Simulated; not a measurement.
# SiCl₂ + HCl: a complex and its separated parts

The runs use an electronic-structure code, Gaussian basis; PBE0-D4/def2-TZVP structures, single points in def2-TZVPP, no counterpoise correction.

Levels: SPW92, PBE-D4, BLYP-D4, r2SCAN-D4, B97M-V, PBE0-D4, B3LYP-D4, r2SCAN0-D4, BHLYP-D4, CAM-B3LYP-D4, wB97X-V, wB97M-V, B2PLYP, PBE-QIDH, RPA on PBE, Hartree-Fock, MP2, CCSD, CCSD(T).

Correlated methods freeze the cores. B3LYP uses VWN-RPA correlation. B2PLYP carries no dispersion term here.

## 1. The starting structure

The complex: 5 atoms, charge 0, spin multiplicity 1.

Atoms are counted from 1 here; the program's logs count them from 0.

Bond lengths: Si1–Cl2 2.106 Å, Si1–Cl5 2.085 Å, H3–Cl4 1.283 Å. Angles: Cl2–Si1–Cl5 100.4°.

As a file:

```mol
Cl3HSi
  3D, bonds by distance, orders not assigned

  5  3  0  0  0  0  0  0  0  0999 V2000
    0.6495    0.8094   -0.9619 Si  0  0
    0.2811   -1.2085   -1.4398 Cl  0  0
   -0.0315   -1.1363    1.4530 H   0  0
    0.3942   -0.0300    1.9440 Cl  0  0
   -1.2932    1.5654   -0.9952 Cl  0  0
  1  2  8  0
  1  5  8  0
  3  4  8  0
M  END
```

Its parts: SiCl₂ holds atoms 1, 2, 5; HCl holds atoms 3, 4. Each part counts its atoms afresh in its own runs.

## 2. Relaxing SiCl₂ alone

Contents of relax-a/in.yaml:

```yaml
crystal:
  periodic: [false, false, false]
  atoms:
    - {symbol: Si, position_ang: [0.649510, 0.809442, -0.961894]}
    - {symbol: Cl, position_ang: [0.281064, -1.208488, -1.439756]}
    - {symbol: Cl, position_ang: [-1.293164, 1.565373, -0.995233]}
basis:
  gaussian: {orbitals: def2-TZVP}
hamiltonian: {xc: pbe0, dispersion: d4}
relax: {f_tol: 0.005, max_steps: 200}
```

On the command line:

```
> dft run in.yaml --threads 2 --pin off --events-out ev --progress --plain --max-ram 4352MiB
```

**Question.** How long does this run take on 2 threads of Intel Xeon Platinum 8488C, shared host?

About 6 s.
